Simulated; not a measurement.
# WS: magnetic order and moments

Aim, for WS: find which magnetic order is lowest.

Method: DFT r2SCAN+U, scalar-relativistic, plane waves, PAW.

7 further runs of the same task are left out: 7 that didn't finish. Runs told in other sessions of the task aren't counted.

**1. The system as given**

It takes space group Fm-3m (No. 225, cubic). Conventional cell: a = 5.460 Å, b = 5.460 Å, c = 5.460 Å, α = 90.00°, β = 90.00°, γ = 90.00°. W (site symmetry m-3m) is surrounded by 6 S at 2.73 Å. S (site symmetry m-3m) has 6 W at 2.73 Å in its first shell of neighbours.

As a file:

```
CELL_PARAMETERS angstrom
0.00000 2.72995 2.72995
2.72995 0.00000 2.72995
2.72995 2.72995 0.00000
ATOMIC_POSITIONS crystal
W 0.00000 0.00000 0.00000
S 0.50000 0.50000 0.50000
```

This cell was relaxed beforehand with the same method: volume 20.35 Å³/atom, gap on the mesh none (metal), site moments up to 3.0 μB.

This is a hypothetical structure, made by putting the elements on a prototype's sites.

**2. Relaxation, start: no spin polarisation**

input.yaml

```yaml
crystal:
  lattice:
    - [0.0, 2.7299472644, 2.7299472644]
    - [2.7299472644, 0.0, 2.7299472644]
    - [2.7299472644, 2.7299472644, 0.0]
  atoms:
    - { symbol: W, position: [0.0, 0.0, 0.0] }
    - { symbol: S, position: [0.5, 0.5, 0.5] }
basis:
  ecutwfc: 500
kpoints:
  mp_grid: { grid: [14, 14, 14] }
hamiltonian:
  xc: r2scan
  hubbard: { sites: [{ species: W, l: d, u_eff: 6.2 }] }
scf:
  occupations: { method: gaussian, width: 0.1 }
output:
  forces: true
  stress: true
  eigenvalues: true
relax:
  adjacent_minimum: "off"
  f_tol: 0.01
  max_steps: 60
  cell: { stress_tol: 0.05 }
```

Launch:

```sh
$ dft run input.yaml --threads 1 --pin off --max-ram 2560MiB --backend cpu --events-out ev --progress --plain --runs-dir out
```

The program printed:

```text
Warning: RAYON_NUM_THREADS=1 ignored (pool sized by the plan → 1); use --threads N
W: projections on atomic orbitals take those of the free atom [Kr 4d10 4f14] 5s2 5p6 5d4 6s2, of charge +0.00 (hamiltonian.pseudopotentials.projection_atoms); the dataset's partial waves leave at most 6.5e-5 of an orbital's norm unspanned inside its sphere
S: projections on atomic orbitals take those of the free atom [Ne] 3s2 3p4, of charge +0.00 (hamiltonian.pseudopotentials.projection_atoms); the dataset's partial waves leave at most 1.6e-7 of an orbital's norm unspanned inside its sphere
Engine: dft, x86_64-unknown-linux-gnu
Pseudopotentials: kind: paw
Pseudopotential: W, paw, valence charge 14, recommended cutoff 500 eV (meta_gga), W.paw
Pseudopotential: S, paw, valence charge 6, recommended cutoff 500 eV (meta_gga), S.paw
Functional definition: r2SCAN
  parameter k0 = 0.174
  parameter k1 = 0.065
  parameter a1 = 4.9479
  exchange = r2scan_x(k0 = k0, k1 = k1, a1 = a1)
  correlation = r2scan_c
Crystal: 2 atoms, lattice volume = 40.690 Å³
Basis set: ecut = 500 eV, 1037 PW (Γ), exchange–correlation on 120×120×120 points (64 copies of the dense FFT grid, shifted against one another)
Bands: 14, of which v1, the nominal top of the filled ones, is band 10 counted from 1 (9 counted from 0)
Symmetry: 48 space group operations
Space group: Fm-3m (ITA 225), of the structure as read, at distance tolerance 3.4e-5 Å
k-points: 104 of 2744
Non-local potential: W, projectors of the file, l = 0: 3, l = 1: 2, l = 2: 2, l = 3: 1
Non-local potential: S, projectors of the file, l = 0: 2, l = 1: 2, l = 2: 2
PAW form: soft (Blöchl's): semilocal exchange-correlation on the pseudo side does not see the compensation charge
PAW frozen core: W, regenerated for the run's functional (the file was generated under x = pbe(κ = 0.804, μ = 0.2195149727645171), c = pbe(β = 0.06672455060314922))
PAW frozen core: S, regenerated for the run's functional (the file was generated under x = pbe(κ = 0.804, μ = 0.2195149727645171), c = pbe(β = 0.06672455060314922))
PAW one-centre angular grid: W, 590 points (default); XC on 160 Gauss nodes
PAW one-centre angular grid: S, 302 points (default); XC on 160 Gauss nodes
Initial density: superposition of atomic densities (chi_scale 0.1, normalization cell, long waves kept (reshape's long-wave potential 0.00 eV rms))
Initial wavefunctions: pseudopotential atomic-orbital guess
Functional: x = r2scan, c = r2scan; τ floored in thin density (d = 2e-4 eV/Å³)
iter 1 solved again at ethr=1.82e-3 eV; its pass at ethr=3.10e-3 eV (dr2=3.63e-1 eV) is discarded
SCF iter   1: F=—  HF=-11292.156480 eV  |F-HF|=—  |Δ(HF+E_count)|=         —  Δρ=2.70e-2  dr2=3.71e-1  dr2_τ=1.12e-2  ethr=1.82e-3  ⟨swp⟩=1.1  Hψ=21327  notcnv=0
automatic band count: the SCF goes on with 18 bands, as 14 were too few: the levels above may hold too much charge
preconditioner: auto → Kerker (q_TF=auto, 2.424 Å⁻¹)  [metal: Δε(μ)=0.005 eV  Ē_g=10.667 eV  σ=0.100 eV  W_gap=0.03  n_scr=14 (ndim 8)  ℏωp=20.2 eV  f_vac=0.000  D(μ)=3.84/eV (n_scr^D=58)]
SCF iter   2: F=—  HF=-11292.441517 eV  |F-HF|=—  |Δ(HF+E_count)|=   2.85e-1  Δρ=2.33e-2  dr2=6.75e-2  dr2_τ=2.63e-2  ethr=1.82e-3  ⟨swp⟩=2.2  Hψ=2777  notcnv=0
SCF iter   3: F=—  HF=-11293.009012 eV  |F-HF|=—  |Δ(HF+E_count)|=   5.67e-1  Δρ=3.00e-2  dr2=1.08e-1  dr2_τ=1.46e-2  ethr=3.37e-4  ⟨swp⟩=2.0  Hψ=2986  notcnv=0  defer=2
SCF iter   4: F=—  HF=-11293.549421 eV  |F-HF|=—  |Δ(HF+E_count)|=   5.40e-1  Δρ=2.24e-2  dr2=6.07e-2  dr2_τ=8.90e-3  ethr=3.37e-4  ⟨swp⟩=2.2  Hψ=2194  notcnv=0  defer=4
SCF iter   5: F=—  HF=-11293.826468 eV  |F-HF|=—  |Δ(HF+E_count)|=   2.77e-1  Δρ=7.98e-3  dr2=8.73e-3  dr2_τ=1.31e-3  ethr=3.04e-4  ⟨swp⟩=3.0  Hψ=4231  notcnv=0  defer=157
SCF iter   6: F=—  HF=-11293.824552 eV  |F-HF|=—  |Δ(HF+E_count)|=   1.92e-3  Δρ=6.70e-3  dr2=6.41e-3  dr2_τ=8.62e-4  ethr=4.37e-5  ⟨swp⟩=2.0  Hψ=3278  notcnv=0  defer=160
SCF iter   7: F=—  HF=-11293.858360 eV  |F-HF|=—  |Δ(HF+E_count)|=   3.38e-2  Δρ=1.91e-3  dr2=4.56e-4  dr2_τ=7.97e-5  ethr=3.21e-5  ⟨swp⟩=1.1  Hψ=2705  notcnv=0  defer=160
SCF iter   8: F=—  HF=-11293.861246 eV  |F-HF|=—  |Δ(HF+E_count)|=   2.89e-3  Δρ=5.28e-4  dr2=1.49e-4  dr2_τ=8.73e-6  ethr=2.28e-6  ⟨swp⟩=2.4  Hψ=2651  notcnv=0  defer=160
SCF iter   9: F=—  HF=-11293.861311 eV  |F-HF|=—  |Δ(HF+E_count)|=   6.46e-5  Δρ=1.67e-4  dr2=1.43e-5  dr2_τ=4.43e-7  ethr=7.47e-7  ⟨swp⟩=1.2  Hψ=1796  notcnv=0  defer=160
SCF iter  10: F=—  HF=-11293.861319 eV  |F-HF|=—  |Δ(HF+E_count)|=   8.03e-6  Δρ=2.64e-5  dr2=3.96e-7  dr2_τ=1.36e-8  ethr=7.16e-8  ⟨swp⟩=1.8  Hψ=1992  notcnv=0  defer=160
SCF iter  11: F=-11293.861319 eV  HF=-11293.861319 eV  |F-HF|=6.40e-10  |Δ(HF+E_count)|=   2.23e-7  Δρ=1.62e-6  dr2=9.55e-10  dr2_τ=8.01e-11  ethr=5.00e-10  ⟨swp⟩=9.5  Hψ=8617  notcnv=0
SCF 1 converged in 11 iterations: F = -11293.861319 eV  dr2 = 9.55e-10
relax step   1: F+E_penalty+E_count = -11293.86131887 eV  Δ(F+E_penalty+E_count) = +0.000e0 eV  max|allowed force component| = 4.010e-30 eV/Å  Δτ_max = 0.0000 Å  P = -18.730 GPa  Ω = 40.690 Å³  (11 SCF iters, dr2 threshold 1.00e-7 eV, accepted)
Crystal: 2 atoms, lattice volume = 35.025 Å³
Basis set: ecut = 500 eV, 893 PW (Γ), exchange–correlation on 120×120×120 points (64 copies of the dense FFT grid, shifted against one another)
Bands: 18, of which v1, the nominal top of the filled ones, is band 10 counted from 1 (9 counted from 0)
Initial density: handed on by an earlier stage of this run
Initial wavefunctions: those handed on with the density
iter 1 solved again at ethr=4.37e-5 eV; its pass at ethr=3.10e-3 eV (dr2=8.74e-3 eV) is discarded
SCF iter   1: F=—  HF=-11293.903131 eV  |F-HF|=—  |Δ(HF+E_count)|=         —  Δρ=6.31e-3  dr2=8.75e-3  dr2_τ=3.71e-1  ethr=4.37e-5  ⟨swp⟩=1.4  Hψ=11498  notcnv=0
preconditioner: auto → Kerker (q_TF=auto, 2.485 Å⁻¹)  [metal: Δε(μ)=0.003 eV  Ē_g=12.302 eV  σ=0.100 eV  W_gap=0.02  n_scr=14 (ndim 8)  ℏωp=21.7 eV  f_vac=0.000  D(μ)=4.01/eV (n_scr^D=58)]
SCF iter   2: F=—  HF=-11294.366708 eV  |F-HF|=—  |Δ(HF+E_count)|=   4.64e-1  Δρ=3.50e-3  dr2=1.87e-3  dr2_τ=6.32e-4  ethr=4.37e-5  ⟨swp⟩=2.0  Hψ=3745  notcnv=0
SCF iter   3: F=—  HF=-11294.373056 eV  |F-HF|=—  |Δ(HF+E_count)|=   6.35e-3  Δρ=1.36e-3  dr2=5.91e-4  dr2_τ=9.12e-5  ethr=9.36e-6  ⟨swp⟩=2.2  Hψ=2630  notcnv=0
SCF iter   4: F=—  HF=-11294.373635 eV  |F-HF|=—  |Δ(HF+E_count)|=   5.79e-4  Δρ=5.37e-4  dr2=6.82e-5  dr2_τ=1.16e-5  ethr=2.95e-6  ⟨swp⟩=2.4  Hψ=2402  notcnv=0
SCF iter   5: F=—  HF=-11294.373676 eV  |F-HF|=—  |Δ(HF+E_count)|=   4.15e-5  Δρ=1.37e-4  dr2=4.56e-6  dr2_τ=7.69e-7  ethr=3.41e-7  ⟨swp⟩=2.1  Hψ=2927  notcnv=0
SCF iter   6: F=-11294.373680 eV  HF=-11294.373680 eV  |F-HF|=1.21e-7  |Δ(HF+E_count)|=   3.34e-6  Δρ=2.15e-5  dr2=1.01e-7  dr2_τ=7.83e-9  ethr=1.00e-9  ⟨swp⟩=4.5  Hψ=9142  notcnv=0
SCF 2 converged in 6 iterations: F = -11294.373680 eV  dr2 = 1.01e-7
relax step   2: F+E_penalty+E_count = -11294.37367978 eV  Δ(F+E_penalty+E_count) = -5.124e-1 eV  max|allowed force component| = 2.046e-30 eV/Å  Δτ_max = 0.0000 Å  P = -8.366 GPa  Ω = 35.025 Å³  energy of the carried Pulay correction = +1.942e-3 eV  (6 SCF iters, dr2 threshold 2.00e-7 eV, accepted)
Crystal: 2 atoms, lattice volume = 31.497 Å³
Basis set: ecut = 500 eV, 821 PW (Γ), exchange–correlation on 120×120×120 points (64 copies of the dense FFT grid, shifted against one another)
iter 1 solved again at ethr=1.99e-5 eV; its pass at ethr=3.10e-3 eV (dr2=3.98e-3 eV) is discarded
SCF iter   1: F=—  HF=-11294.151133 eV  |F-HF|=—  |Δ(HF+E_count)|=         —  Δρ=4.84e-3  dr2=3.98e-3  dr2_τ=2.03e-1  ethr=1.99e-5  ⟨swp⟩=1.3  Hψ=12287  notcnv=0
preconditioner: auto → Kerker (q_TF=auto, 2.529 Å⁻¹)  [metal: Δε(μ)=0.013 eV  Ē_g=13.127 eV  σ=0.100 eV  W_gap=0.07  n_scr=14 (ndim 8)  ℏωp=22.9 eV  f_vac=0.000  D(μ)=3.33/eV (n_scr^D=58)]
SCF iter   2: F=—  HF=-11294.414870 eV  |F-HF|=—  |Δ(HF+E_count)|=   2.64e-1  Δρ=2.73e-3  dr2=1.27e-3  dr2_τ=2.73e-4  ethr=1.99e-5  ⟨swp⟩=2.0  Hψ=3744  notcnv=0
SCF iter   3: F=—  HF=-11294.418927 eV  |F-HF|=—  |Δ(HF+E_count)|=   4.06e-3  Δρ=1.28e-3  dr2=4.75e-4  dr2_τ=7.39e-5  ethr=6.37e-6  ⟨swp⟩=2.3  Hψ=2713  notcnv=0
SCF iter   4: F=—  HF=-11294.419370 eV  |F-HF|=—  |Δ(HF+E_count)|=   4.42e-4  Δρ=6.08e-4  dr2=8.16e-5  dr2_τ=1.12e-5  ethr=2.37e-6  ⟨swp⟩=2.3  Hψ=2320  notcnv=0
SCF iter   5: F=—  HF=-11294.419406 eV  |F-HF|=—  |Δ(HF+E_count)|=   3.63e-5  Δρ=1.61e-4  dr2=5.27e-6  dr2_τ=6.40e-7  ethr=4.08e-7  ⟨swp⟩=2.1  Hψ=2925  notcnv=0
SCF iter   6: F=—  HF=-11294.419410 eV  |F-HF|=—  |Δ(HF+E_count)|=   3.62e-6  Δρ=3.28e-5  dr2=2.58e-7  dr2_τ=1.65e-8  ethr=2.64e-8  ⟨swp⟩=2.2  Hψ=2426  notcnv=0
SCF iter   7: F=-11294.419410 eV  HF=-11294.419410 eV  |F-HF|=2.87e-9  |Δ(HF+E_count)|=   1.84e-7  Δρ=1.01e-5  dr2=3.70e-8  dr2_τ=1.38e-9  ethr=1.00e-9  ⟨swp⟩=5.1  Hψ=7716  notcnv=0
SCF 3 converged in 7 iterations: F = -11294.419410 eV  dr2 = 3.70e-8
relax step   3: F+E_penalty+E_count = -11294.41940987 eV  Δ(F+E_penalty+E_count) = -4.573e-2 eV  max|allowed force component| = 2.186e-30 eV/Å  Δτ_max = 0.0000 Å  P = +5.722 GPa  Ω = 31.497 Å³  energy of the carried Pulay correction = +3.307e-3 eV  (7 SCF iters, dr2 threshold 2.00e-7 eV, accepted)
Crystal: 2 atoms, lattice volume = 32.841 Å³
Basis set: ecut = 500 eV, 869 PW (Γ), exchange–correlation on 120×120×120 points (64 copies of the dense FFT grid, shifted against one another)
iter 1 solved again at ethr=7.37e-6 eV; its pass at ethr=3.10e-3 eV (dr2=1.47e-3 eV) is discarded
SCF iter   1: F=—  HF=-11294.392823 eV  |F-HF|=—  |Δ(HF+E_count)|=         —  Δρ=2.28e-3  dr2=1.30e-3  dr2_τ=3.43e-2  ethr=7.37e-6  ⟨swp⟩=1.5  Hψ=10433  notcnv=0
preconditioner: auto → Kerker (q_TF=auto, 2.512 Å⁻¹)  [metal: Δε(μ)=0.013 eV  Ē_g=12.702 eV  σ=0.100 eV  W_gap=0.07  n_scr=14 (ndim 8)  ℏωp=22.4 eV  f_vac=0.000  D(μ)=3.47/eV (n_scr^D=58)]
SCF iter   2: F=—  HF=-11294.438460 eV  |F-HF|=—  |Δ(HF+E_count)|=   4.56e-2  Δρ=1.17e-3  dr2=3.02e-4  dr2_τ=6.49e-5  ethr=6.50e-6  ⟨swp⟩=2.0  Hψ=3538  notcnv=0
SCF iter   3: F=—  HF=-11294.439001 eV  |F-HF|=—  |Δ(HF+E_count)|=   5.41e-4  Δρ=6.24e-4  dr2=9.78e-5  dr2_τ=7.77e-6  ethr=1.51e-6  ⟨swp⟩=2.1  Hψ=2495  notcnv=0
SCF iter   4: F=—  HF=-11294.439167 eV  |F-HF|=—  |Δ(HF+E_count)|=   1.67e-4  Δρ=2.30e-4  dr2=1.32e-5  dr2_τ=2.45e-6  ethr=4.89e-7  ⟨swp⟩=2.7  Hψ=2895  notcnv=0
SCF iter   5: F=—  HF=-11294.439171 eV  |F-HF|=—  |Δ(HF+E_count)|=   3.23e-6  Δρ=6.04e-5  dr2=1.00e-6  dr2_τ=1.22e-7  ethr=6.62e-8  ⟨swp⟩=2.0  Hψ=2879  notcnv=0
SCF iter   6: F=-11294.439171 eV  HF=-11294.439171 eV  |F-HF|=1.09e-8  |Δ(HF+E_count)|=   4.17e-7  Δρ=1.41e-5  dr2=5.89e-8  dr2_τ=2.83e-9  ethr=1.00e-9  ⟨swp⟩=5.4  Hψ=8096  notcnv=0
SCF 4 converged in 6 iterations: F = -11294.439171 eV  dr2 = 5.89e-8
relax step   4: F+E_penalty+E_count = -11294.43917109 eV  Δ(F+E_penalty+E_count) = -1.976e-2 eV  max|allowed force component| = 7.293e-31 eV/Å  Δτ_max = 0.0000 Å  P = -0.643 GPa  Ω = 32.841 Å³  energy of the carried Pulay correction = +2.772e-3 eV  (6 SCF iters, dr2 threshold 2.00e-7 eV, accepted)
Crystal: 2 atoms, lattice volume = 32.692 Å³
iter 1 solved again at ethr=6.24e-8 eV; its pass at ethr=3.10e-3 eV (dr2=1.25e-5 eV) is discarded
SCF iter   1: F=—  HF=-11294.438973 eV  |F-HF|=—  |Δ(HF+E_count)|=         —  Δρ=2.31e-4  dr2=1.22e-5  dr2_τ=3.93e-4  ethr=6.24e-8  ⟨swp⟩=2.0  Hψ=9725  notcnv=0
preconditioner: auto → Kerker (q_TF=auto, 2.514 Å⁻¹)  [metal: Δε(μ)=0.002 eV  Ē_g=12.770 eV  σ=0.100 eV  W_gap=0.01  n_scr=14 (ndim 8)  ℏωp=22.5 eV  f_vac=0.000  D(μ)=3.50/eV (n_scr^D=58)]
SCF iter   2: F=—  HF=-11294.439525 eV  |F-HF|=—  |Δ(HF+E_count)|=   5.51e-4  Δρ=1.25e-4  dr2=3.30e-6  dr2_τ=7.07e-7  ethr=6.08e-8  ⟨swp⟩=2.0  Hψ=2949  notcnv=0
SCF iter   3: F=—  HF=-11294.439531 eV  |F-HF|=—  |Δ(HF+E_count)|=   6.30e-6  Δρ=6.43e-5  dr2=1.02e-6  dr2_τ=9.32e-8  ethr=1.65e-8  ⟨swp⟩=2.2  Hψ=2532  notcnv=0
SCF iter   4: F=-11294.439533 eV  HF=-11294.439533 eV  |F-HF|=1.46e-8  |Δ(HF+E_count)|=   1.78e-6  Δρ=2.30e-5  dr2=1.24e-7  dr2_τ=2.56e-8  ethr=1.00e-9  ⟨swp⟩=3.3  Hψ=7418  notcnv=0
SCF 5 converged in 4 iterations: F = -11294.439533 eV  dr2 = 1.24e-7
relax step   5: F+E_penalty+E_count = -11294.43953282 eV  Δ(F+E_penalty+E_count) = -3.617e-4 eV  max|allowed force component| = 1.315e-30 eV/Å  Δτ_max = 0.0000 Å  P = -0.006 GPa  Ω = 32.692 Å³  energy of the carried Pulay correction = +2.830e-3 eV  (4 SCF iters, dr2 threshold 2.00e-7 eV, accepted)
Basis set: ecut = 500 eV, 869 PW (Γ), exchange–correlation on 108×108×108 points (64 copies of the dense FFT grid, shifted against one another)
Initial wavefunctions: pseudopotential atomic-orbital guess (no wavefunctions were taken with the density)
iter 1 solved again at ethr=2.11e-7 eV; its pass at ethr=3.10e-3 eV (dr2=4.22e-5 eV) is discarded
SCF iter   1: F=—  HF=-11294.437411 eV  |F-HF|=—  |Δ(HF+E_count)|=         —  Δρ=4.53e-4  dr2=6.71e-6  dr2_τ=9.67e-5  ethr=2.11e-7  ⟨swp⟩=2.4  Hψ=14751  notcnv=0
preconditioner: auto → Kerker (q_TF=auto, 2.514 Å⁻¹)  [metal: Δε(μ)=0.000 eV  Ē_g=12.768 eV  σ=0.100 eV  W_gap=0.00  n_scr=14 (ndim 8)  ℏωp=22.5 eV  f_vac=0.000  D(μ)=3.49/eV (n_scr^D=58)]
SCF iter   2: F=—  HF=-11294.437425 eV  |F-HF|=—  |Δ(HF+E_count)|=   1.32e-5  Δρ=2.39e-4  dr2=1.93e-6  dr2_τ=3.07e-6  ethr=3.36e-8  ⟨swp⟩=2.1  Hψ=2825  notcnv=0
SCF iter   3: F=—  HF=-11294.437426 eV  |F-HF|=—  |Δ(HF+E_count)|=   1.77e-6  Δρ=7.96e-6  dr2=8.94e-9  dr2_τ=1.10e-8  ethr=9.65e-9  ⟨swp⟩=2.5  Hψ=2888  notcnv=0
SCF iter   4: F=—  HF=-11294.437426 eV  |F-HF|=—  |Δ(HF+E_count)|=   2.68e-8  Δρ=2.25e-6  dr2=1.31e-9  dr2_τ=2.57e-10  ethr=4.47e-11  ⟨swp⟩=2.6  Hψ=2985  notcnv=0
SCF iter   5: F=—  HF=-11294.437426 eV  |F-HF|=—  |Δ(HF+E_count)|=  9.59e-10  Δρ=8.20e-7  dr2=2.03e-10  dr2_τ=5.07e-11  ethr=6.56e-12  ⟨swp⟩=2.0  Hψ=2511  notcnv=0
SCF iter   6: F=-11294.437426 eV  HF=-11294.437426 eV  |F-HF|=2.91e-11  |Δ(HF+E_count)|=  1.55e-10  Δρ=2.56e-7  dr2=1.64e-11  dr2_τ=5.92e-12  ethr=1.00e-12  ⟨swp⟩=4.0  Hψ=7695  notcnv=0
SCF 6 converged in 6 iterations: F = -11294.437426 eV  dr2 = 1.64e-11
relax step   6: F+E_penalty+E_count = -11294.43742635 eV  Δ(F+E_penalty+E_count) = +2.106e-3 eV  max|allowed force component| = 1.666e-30 eV/Å  Δτ_max = 0.0000 Å  P = -0.031 GPa  Ω = 32.692 Å³  stress off target by 3.13e-2 GPa  SCF on the basis re-selected at this cell (its energy is not comparable with the rows above)  (6 SCF iters)
basis re-selected at this cell: Δ(F+E_penalty+E_count) = +2.106e-3 eV, ΔP = -0.025 GPa vs the last step (what re-selecting the basis moved, of the pressure what is left beyond the Pulay correction that the steps carried, after the strain that the cell walked since its last selection, with what the two solves' SCF thresholds leave and, on support functions, any second-order correction that the steps lacked; it is no measure of the basis error at this ecutwfc). The dense FFT grid was sized anew with the basis: this SCF ran on 27×27×27 points, the steps before it on 30×30×30, so part of this shift can come from that change (see relax.cell in the input reference). This SCF's stress stands 3.13e-2 GPa from its target on what of the cell is left free (relax.cell.stress_tol is 5.00e-2 GPa) and its largest allowed force component is 1.67e-30 eV/Å (relax.f_tol is 1.00e-2 eV/Å): within both
SCF converged after 6 iterations
Free energy (F): -11294.437426 eV
Harris-Foulkes:  -11294.437426 eV  (|F-HF|=2.91e-11)
Internal energy: -11294.419973 eV  (E = F + TS)
E sigma→0 (E₀):  -11294.428700 eV
Entropy (-TS):   -0.017454 eV (-8.727 meV/atom)
Fermi energy:    15.797691 eV
--- Per-component energies (eV) ---
  E_band       = -144.843901
  E_kinetic    = 562.582797
  E_local      = -903.814896  (includes V_loc(G=0)·N_el)
  E_nonlocal   = 32.750605
  E_hartree    = 321.473774
  E_xc         = -340.180293
  E_vxc        = -353.153997  (∫ρ·V_xc dr)
  E_hubbard    = 6.160752  (on-site DFT+U / exact-exchange correction)
  E_vhub       = -3.398782  (the Hubbard potential's part of the band-sum identity)
  E_paw        = -9204.192625  (= ΣΔE_a)
  E_vpaw       = -140.331554  (= ΣTr[D̂ρ^β])
  E_aug_tail   = -0.000049  (compensation charges beyond the density's cutoff)
  E_vtau       = 17.574542  (kinetic-family band-sum trace: ∫τ·v_τ [+ j·A + Jᵃ·Aᵃ] dr)
  E_ewald      = -1768.502321
  E_core_change = -0.697716  (= ΣΔE_core)
  E_smearing   = -0.017454  (= −TS)
  E_closure    = 0.000000  (closes the sum)
  Σ components = -11294.437426   (vs F -11294.437426, Δ=0.00e0)
--- Forces (eV/Å), atoms counted from 1 ---
  atom   1  W      0.00000000    -0.00000000     0.00000000
  atom   2  S      0.00000000    -0.00000000    -0.00000000
  max |Σ_I F_I| component: 3.50e-30 eV/Å
--- Stress (GPa, compression-positive) ---
       -0.031288      -0.000000      -0.000000
       -0.000000      -0.031288       0.000000
       -0.000000       0.000000      -0.031288
  P = ⅓ Tr σ = -0.0313 GPa (-0.313 kbar)
--- Band table (eV; the first three rows and the last of 104) ---
  k-point 0: bands = ["-60.1211", "-23.7387", "-23.7387", "-23.7387", "-0.9195", "12.8059", "12.8059", "12.8059", "12.9044", "12.9044", "12.9044", "16.3994", "16.3994", "18.5382", "25.5268", "29.1752", "29.1752", "29.1752"]
  k-point 1: bands = ["-60.1208", "-23.7456", "-23.7395", "-23.7395", "-0.8440", "11.9425", "12.4130", "12.4130", "13.1819", "13.1819", "13.4628", "16.7168", "16.7168", "18.9115", "25.6668", "28.7107", "28.9123", "28.9123"]
  k-point 2: bands = ["-60.1203", "-23.7649", "-23.7417", "-23.7417", "-0.6245", "10.8250", "11.8712", "11.8712", "13.5169", "13.5169", "13.8557", "17.5178", "17.5178", "19.8289", "25.7245", "28.0810", "28.1137", "28.1137"]
  k-point 103: bands = ["-60.1144", "-23.8306", "-23.8152", "-23.7868", "1.1656", "9.2482", "9.4624", "9.7816", "14.3225", "15.2515", "16.1701", "17.4906", "19.3314", "23.3933", "25.0697", "25.4429", "26.0778", "29.2917"]
Occupation matrices written to <dir>
--- Relaxed structure (5 steps of the walk, 5 accepted, 1 SCFs on fresh bases) ---
  F+E_penalty+E_count = -11294.43742635 eV   max|allowed force component| = 1.666e-30 eV/Å   (the final SCF, on the basis selected at the relaxed cell)
  cell:  # Å, volume = 32.6919 Å³
    - [5.159064237459783e-34, 2.5378743911658903, 2.5378743911658903]
    - [2.5378743911658903, 1.1209818418217301e-33, 2.5378743911658903]
    - [2.5378743911658903, 2.5378743911658903, -5.795985687418733e-34]
  atoms:
    - { symbol: W, position: [3.380436844769935e-35, -2.498583754829986e-35, -3.0864858147900313e-35] }
    - { symbol: S, position: [0.5, 0.5, 0.5] }
```

It took 1.9 min on 1 thread of Intel Xeon at 2.50GHz (Skylake/Cascade Lake), shared host; peak memory 0.58 GiB.

Step by step:

```csv
step,E - E(step 1) (eV/cell),largest force component (eV/Å),pressure (GPa),volume (Å³)
1,0.0000,0.0000,-18.73,40.69
2,-0.5124,0.0000,-8.37,35.02
3,-0.5581,0.0000,5.72,31.50
4,-0.5779,0.0000,-0.64,32.84
5,-0.5782,0.0000,-0.01,32.69
6,-0.5761,0.0000,-0.03,32.69
```

Step 1 is the start. Step 6 repeats the geometry before it on a plane-wave basis chosen anew for that cell, so its energy need not be comparable with the rows above.

Lengths and angles in the start's conventional setting:

|  | before | after | change |
| --- | --- | --- | --- |
| a (Å) | 5.460 | 5.076 | -7.0 % |
| b (Å) | 5.460 | 5.076 | -7.0 % |
| c (Å) | 5.460 | 5.076 | -7.0 % |
| volume (Å³/atom) | 20.35 | 16.35 | -19.7 % |
| shortest distance (Å) | 2.730 | 2.538 | -7.0 % |
| space group (0.01 Å) | Fm-3m | Fm-3m | same |

Forces and stress were held to the start's 48 operations: a distortion of lower symmetry was not tested.

Read-out: -5647.2143 eV/atom at zero smearing, volume 16.35 Å³/atom and no gap on the mesh. The log warns that the count of filled bands differs between k-points.

(Continued in part 2 of 2.)
